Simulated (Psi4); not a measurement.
# AlCl2F (SMILES [F][Al]([Cl])[Cl]): SVWN5/6-311+G(d,p)

Aim: the vertical singlet–triplet gap of AlCl2F at SVWN5/6-311+G**, from 2 runs. 

Program for the calculation: Psi4 1.11.

### Step 1. Starting point

AlCl2F has 4 atoms, charge 0, and is taken as a singlet. As SMILES, `[F][Al]([Cl])[Cl]`. The shape comes from GFN2-xTB, which is rough for such elements, and wasn't checked as a minimum.

Bond lengths: Al1–Cl2 2.019 Å, Al1–Cl3 2.019 Å, Al1–F4 1.655 Å. Angles: Cl2–Al1–Cl3 127.3°, Cl2–Al1–F4 116.4°, Cl3–Al1–F4 116.4°.

### Step 2. Energy and gradient at SVWN5/6-311+G(d,p)

run.py reads:

```python
import psi4

psi4.set_memory('1600 MB')
psi4.set_num_threads(1)
psi4.core.set_output_file('run.log', False)

mol = psi4.geometry("""
0 1
Al    -0.03341036    -0.05576582    -0.00005669
Cl     3.76987134    -0.35247172     0.02690970
Cl    -2.10071405     3.14987109    -0.03068915
F     -1.63574693    -2.74163356     0.00383614
units bohr
symmetry c1
""")

options = {'basis': '6-311+G**', 'puream': True, 'e_convergence': 1e-09, 'd_convergence': 1e-08, 'scf_type': 'pk', 'dft_radial_points': 99, 'dft_spherical_points': 590}
psi4.set_options(options)

E = psi4.gradient('scf', dft_functional={"name": "SVWN5", "x_functionals": {"LDA_X": {}}, "c_functionals": {"LDA_C_VWN": {}}})
print('gradient / Eh bohr^-1')
print(E.np.round(6))
```

Launch:

```console
python run.py
```

run.log:

```text
[...]
  Running in c1 symmetry.
[...]
  Nuclear repulsion =  247.327666126931831
[...]
  Multiplicity = 1
[...]
  Nalpha       = 28
  Nbeta        = 28
[...]
    Number of basis functions: 112
[...]
   @RKS iter   1: -1258.14971457260276   -1.60491e-01   6.13207e-03 ADIIS/DIIS
[...]
   @RKS iter  11: -1258.31562413698475   -5.45697e-12   5.87040e-09 DIIS
[...]
    Orbital Energies [Eh]
    ---------------------
    Doubly Occupied:
       1A   -100.370401     2A   -100.370383     3A    -55.189834
       4A    -24.074298     5A     -9.172234     6A     -9.172211
       7A     -7.030120     8A     -7.030099     9A     -7.025391
      10A     -7.025369    11A     -7.024346    12A     -7.024324
      13A     -3.981016    14A     -2.613087    15A     -2.608608
      16A     -2.608493    17A     -1.061443    18A     -0.783834
      19A     -0.773158    20A     -0.449818    21A     -0.399777
      22A     -0.394848    23A     -0.382622    24A     -0.361800
      25A     -0.338997    26A     -0.334926    27A     -0.327244
      28A     -0.314655
[...]
  @RKS Final Energy: -1258.31562413698475
   => Energetics <=
    Nuclear Repulsion Energy =            247.3276661269318311
    One-Electron Energy =               -2239.8519683178610649
    Two-Electron Energy =                 815.1680712251747991
    DFT Exchange-Correlation Energy =     -80.9593931712303458
    Empirical Dispersion Energy =           0.0000000000000000
    VV10 Nonlocal Energy =                  0.0000000000000000
    Total Energy =                      -1258.3156241369847521
[...]
 Multipole Moments:
 ------------------------------------------------------------------------------------
     Multipole            Electronic (a.u.)      Nuclear  (a.u.)        Total (a.u.)
 ------------------------------------------------------------------------------------
 L = 1.  Multiply by 2.5417464519 to convert [e a0] to [Debye]
 Dipole X            :         -0.2686149            0.4703374            0.2017225
 Dipole Y            :         -0.4494189            0.7882877            0.3388688
 Dipole Z            :          0.0004285           -0.0010839           -0.0006555
 Magnitude           :                                                    0.3943659
[...]
  -Total Gradient:
     Atom            X                  Y                   Z
    ------   -----------------  -----------------  -----------------
       1        0.008056962202     0.013650591284    -0.000024483154
       2       -0.016600303599    -0.001383739587    -0.000101298337
       3        0.006712062817    -0.015335262754     0.000127658196
       4        0.001829439408     0.003065376198    -0.000001914032
[...]
```

On the terminal:

```text
gradient / Eh bohr^-1
[[ 8.0570e-03  1.3651e-02 -2.4000e-05]
 [-1.6600e-02 -1.3840e-03 -1.0100e-04]
 [ 6.7120e-03 -1.5335e-02  1.2800e-04]
 [ 1.8290e-03  3.0650e-03 -2.0000e-06]]
```

It took 14 s on 1 thread of Intel Xeon Platinum 8375C at 2.90GHz (Ice Lake), shared host; peak memory 0.57 GiB.

### Step 3. The triplet at the same level

calc.inp reads:

```
memory 1600 MB

molecule {
  0 3
  Al    -0.017680    -0.029510    -0.000030
  Cl     1.994930    -0.186520     0.014240
  Cl    -1.111650     1.666840    -0.016240
  F     -0.865600    -1.450810     0.002030
  symmetry c1
  no_reorient
  no_com
}

set {
  basis                6-311+G**
  reference            uks
  puream               true
  e_convergence        1e-09
  d_convergence        1e-08
  scf_type             pk
  dft_radial_points    99
  dft_spherical_points 590
  maxiter              200
}

energy_value, wavefunction = gradient("scf", dft_functional={"name": "SVWN5", "x_functionals": {"LDA_X": {}}, "c_functionals": {"LDA_C_VWN": {}}}, return_wfn=True)
```

Launch:

```console
psi4 calc.inp calc.out -n 1
```

calc.out:

```text
[...]
  Running in c1 symmetry.
[...]
  Nuclear repulsion =  247.327666045466202
[...]
  Multiplicity = 3
[...]
  Nalpha       = 29
  Nbeta        = 27
[...]
    Number of basis functions: 112
[...]
   @UKS iter   1: -1257.90070309572889    8.85255e-02   6.22353e-03 ADIIS/DIIS
[...]
   @UKS iter  17: -1258.08940170771530   -1.59162e-12   6.21954e-09 DIIS
[...]
   @S^2 Observed:                2.001233426E+00
[...]
    Orbital Energies [Eh]
    ---------------------
    Alpha Occupied:
       1A   -100.417909     2A   -100.417892     3A    -55.165429
       4A    -24.092671     5A     -9.219994     6A     -9.219980
       7A     -7.080190     8A     -7.080173     9A     -7.074137
      10A     -7.074124    11A     -7.070387    12A     -7.070375
      13A     -3.958005    14A     -2.587955    15A     -2.587177
      16A     -2.586801    17A     -1.076084    18A     -0.827499
      19A     -0.818495    20A     -0.470108    21A     -0.423914
      22A     -0.422564    23A     -0.393553    24A     -0.392529
      25A     -0.387945    26A     -0.370598    27A     -0.368377
      28A     -0.360943    29A     -0.111250
    Alpha Virtual:
[...]
  @UKS Final Energy: -1258.08940170771530
   => Energetics <=
    Nuclear Repulsion Energy =            247.3276660454662021
    One-Electron Energy =               -2238.3979594952420484
    Two-Electron Energy =                 813.8475658977872627
    DFT Exchange-Correlation Energy =     -80.8666741557267130
    Empirical Dispersion Energy =           0.0000000000000000
    VV10 Nonlocal Energy =                  0.0000000000000000
    Total Energy =                      -1258.0894017077152967
[...]
 Multipole Moments:
 ------------------------------------------------------------------------------------
     Multipole            Electronic (a.u.)      Nuclear  (a.u.)        Total (a.u.)
 ------------------------------------------------------------------------------------
 L = 1.  Multiply by 2.5417464519 to convert [e a0] to [Debye]
 Dipole X            :        -12.8485116           13.2196169            0.3711053
 Dipole Y            :        -21.5341289           22.1561318            0.6220028
 Dipole Z            :          0.0300013           -0.0304624           -0.0004611
 Magnitude           :                                                    0.7242975
[...]
  -Total Gradient:
     Atom            X                  Y                   Z
    ------   -----------------  -----------------  -----------------
       1        0.016528343292     0.027813902491    -0.000005883696
       2       -0.068869687474     0.005478072986    -0.000496970113
       3        0.037566321355    -0.058057180014     0.000547509450
       4        0.014774106307     0.024763713281    -0.000044695326
[...]
```

Run time: 23 s. Hardware: 1 thread of Intel Xeon Platinum 8375C at 2.90GHz (Ice Lake), shared host; peak memory 0.57 GiB.

### Step 4. Summary of results

At SVWN5/6-311+G**:

| quantity | value |
| --- | --- |
| singlet: total energy | -1258.31562 Eh |
| singlet: dipole moment | 1.00 D |
| singlet: HOMO energy | -8.56 eV |
| singlet: LUMO energy | -2.56 eV |
| singlet: HOMO–LUMO gap | 6.00 eV |
| singlet: largest force on an atom | 0.861 eV/Å |
| triplet: total energy | -1258.08940 Eh |
| triplet: dipole moment | 1.84 D |
| triplet: HOMO energy (highest over α and β) | -3.03 eV |
| triplet: ⟨S²⟩ | 2.001 |
| triplet: largest force on an atom | 3.556 eV/Å |
| vertical energy of the triplet above the singlet | 6.156 eV |

**Reading.** At this shape the triplet lies 6.16 eV (142 kcal/mol) above the singlet. The largest force (singlet) is 0.86 eV/Å: the shape isn't a stationary point for this species at this level.
